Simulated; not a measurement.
# Al3Sn2: the cost of one run

Computed with an electronic-structure code (DFT PBE, scalar-relativistic, plane waves, PAW, unless a step's input says otherwise).

1 further run of the same task is left out (set aside as unsound or not needed).

### Step 1. The structure to begin with

It takes space group P-3m1 (No. 164, trigonal). The conventional cell has a = 4.143 Å, b = 4.143 Å, c = 5.040 Å, α = 90.00°, β = 90.00°, γ = 120.00°. Al (site symmetry -3m) has 6 Cu at 2.52 Å as nearest neighbours. Around Al (site symmetry 3m) lie 5 Cu at 2.46 to 2.58 Å and 3 Al at 2.82 Å. Around Cu (site symmetry 3m) lie 8 Al at 2.46 to 2.58 Å.

Structure file:

```cif
data_structure
_symmetry_space_group_name_H-M 'P 1'
_symmetry_Int_Tables_number 1
_cell_length_a 4.1427
_cell_length_b 4.1427
_cell_length_c 5.0403
_cell_angle_alpha 90.000
_cell_angle_beta 90.000
_cell_angle_gamma 120.000
_cell_volume 74.91
loop_
_atom_site_label
_atom_site_type_symbol
_atom_site_fract_x
_atom_site_fract_y
_atom_site_fract_z
_atom_site_occupancy
Al1 Al 0.00000 0.00000 0.00000 1
Al2 Al 0.33333 0.66667 0.35119 1
Al3 Al 0.66667 0.33333 0.64881 1
Cu1 Cu 0.33333 0.66667 0.84018 1
Cu2 Cu 0.66667 0.33333 0.15982 1
```

It goes back to an entry of the Materials Project, which need not be the stable form.

This cell was relaxed beforehand with the same method: volume 14.98 Å³/atom, gap on the mesh none (metal).

### Step 2. The substitution Cu → Sn

Al3Sn2 starts from the relaxed positions of Al3Cu2, with all lengths scaled by 1.015, a guess from tabulated radii.

### Step 3. Quick check of gap, pressure and forces (Al3Sn2)

Input file input.yaml:

```yaml
crystal:
  lattice:
    - [4.2042373932, 0.0, 0.0]
    - [-2.1021186966, 3.640976386, 0.0]
    - [0.0, 0.0, 5.1152017096]
  atoms:
    - { symbol: Al, position: [0.0, 0.0, 0.0] }
    - { symbol: Al, position: [0.3333333333, 0.6666666667, 0.3511894952] }
    - { symbol: Al, position: [0.6666666667, 0.3333333333, 0.6488105048] }
    - { symbol: Sn, position: [0.3333333333, 0.6666666667, 0.8401750527] }
    - { symbol: Sn, position: [0.6666666667, 0.3333333333, 0.1598249473] }
basis:
  ecutwfc: 420
kpoints:
  mp_grid: { grid: [6, 6, 4] }
hamiltonian:
  xc: pbe
scf:
  occupations: { method: gaussian, width: 0.1 }
output:
  forces: true
  stress: true
  eigenvalues: true
```

Launch:

```
$ dft run input.yaml --threads 1 --pin off --max-ram 2560MiB --backend cpu --events-out ev --progress --plain --runs-dir out
```

**Question.** How long does this run take on 1 thread of AMD EPYC 9R45 (Zen 5), shared host, and how much memory does it need?

About 1 s, with a peak of 0.4 GiB.
